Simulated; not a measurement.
Here is a calculation.

File input.yaml:

```yaml
crystal:
  lattice:
    - [4.24998, 0.0, 0.0]
    - [0.0, 4.24998, 0.0]
    - [0.0, 0.0, 4.21099]
  atoms:
    - { symbol: "Y", position: [0.0, 0.0, 0.0] }
    - { symbol: Au, position: [0.0, 0.5, 0.5] }
    - { symbol: Au, position: [0.5, 0.0, 0.5] }
hamiltonian:
  xc: pbe
  pseudopotentials: { kind: paw }
kpoints:
  mp_grid: { grid: [6, 6, 6] }
scf:
  occupations: { method: fermi_dirac, width: 0.05 }
output:
  forces: true
  stress: true
  eigenvalues: true
relax:
  f_tol: 0.01
  max_steps: 40
  cell: { stress_tol: 0.05, p_target: 2.0 }
```

Potentials or basis: built-in PAW.

The run is started by

```sh
$ dft run input.yaml --threads 2 --pin off --max-ram 5632MiB --backend cpu --events-out ev --progress --plain --runs-dir out
```

What does it give for the relaxed volume?

24.69 Å³/atom.

What does it give for the relaxed cell?

a = 4.206 Å, b = 4.206 Å, c = 4.186 Å, α = 90.00°, β = 90.00°, γ = 90.00°.

Predict the band gap on the k mesh.

none (metal or under the smearing width).

What does it give for the space group after relaxing (to 0.05 Å)?

P4/mmm (No. 123).

Final structure:
```yaml
crystal:
  lattice:
    - [4.20635, 0.00000, 0.00000]
    - [0.00000, 4.20635, 0.00000]
    - [0.00000, 0.00000, 4.18580]
  atoms:
    - { symbol: Y, position: [0.00000, 0.00000, 0.00000] }
    - { symbol: Au, position: [0.00000, 0.50000, 0.50000] }
    - { symbol: Au, position: [0.50000, 0.00000, 0.50000] }
```

 Spin-orbit coupling is left out, which matters for the levels of Au.

Run time: the PBE cell relaxation behind this (3 atoms in its input) took 15 s (wall time) on 2 threads of Arm Neoverse V1, with a peak memory of 0.4 GiB. The host was shared, and the program was a development build.
